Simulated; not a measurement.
# NbSb2: the cost of one run

Method: DFT PBE with spin–orbit coupling, plane waves, PAW (the target; the first runs use scalar-relativistic PBE).

4 further runs of the same task are left out: 3 that didn't finish, 1 set aside as unsound or not needed. Runs told in other sessions of the task aren't counted.

### Step 1. The starting structure

The structure is monoclinic, space group C2/m (No. 12). The conventional cell has a = 10.252 Å, b = 3.642 Å, c = 8.343 Å, α = 90.00°, β = 120.03°, γ = 90.00°. Around Nb (site symmetry m) lie 8 Sb at 2.84 to 2.97 Å and 1 Nb at 3.15 Å. Sb (site symmetry m) has 5 Nb at 2.92 to 2.97 Å and 3 Sb at 3.31 to 3.32 Å in its first shell of neighbours. Around Sb (site symmetry m) lie 3 Sb at 2.78 to 3.05 Å and 3 Nb at 2.84 to 2.90 Å.

Coordinates:

```
CELL_PARAMETERS angstrom
5.12597 -1.82103 0.00000
5.12597 1.82103 0.00000
-4.17509 0.00000 7.22274
ATOMIC_POSITIONS crystal
Nb 0.15220 0.15220 0.19040
Nb 0.84780 0.84780 0.80960
Sb 0.40520 0.40520 0.11280
Sb 0.59480 0.59480 0.88720
Sb 0.85260 0.85260 0.46540
Sb 0.14740 0.14740 0.53460
```

### Step 2. Relaxing cell and atoms (PBE, 6×6×4 mesh)

input.yaml reads:

```yaml
crystal:
  lattice:
    - [5.1259735466, -1.8210299446, 0.0]
    - [5.1259735466, 1.8210299446, 0.0]
    - [-4.1750949188, 0.0, 7.2227365212]
  atoms:
    - { symbol: Nb, position: [0.1522, 0.1522, 0.1904] }
    - { symbol: Nb, position: [0.8478, 0.8478, 0.8096] }
    - { symbol: Sb, position: [0.4052, 0.4052, 0.1128] }
    - { symbol: Sb, position: [0.5948, 0.5948, 0.8872] }
    - { symbol: Sb, position: [0.8526, 0.8526, 0.4654] }
    - { symbol: Sb, position: [0.1474, 0.1474, 0.5346] }
basis:
  ecutwfc: 420
  ecutrho_ratio: 4
kpoints:
  mp_grid: { grid: [6, 6, 4] }
hamiltonian:
  xc: pbe
scf:
  occupations: { method: gaussian, width: 0.05 }
output:
  forces: true
  stress: true
  eigenvalues: true
relax:
  f_tol: 0.03
  max_steps: 60
  cell: { stress_tol: 0.3 }
```

Launch:

```console
$ dft run input.yaml --threads 4 --pin off --max-ram 7168MiB --backend cpu --events-out ev --progress --plain --runs-dir out
```

**Question.** How long does this run take on 4 threads of Arm Neoverse V2, shared host, and how much memory does it need?

About 26 s, with a peak of 0.68 GiB.
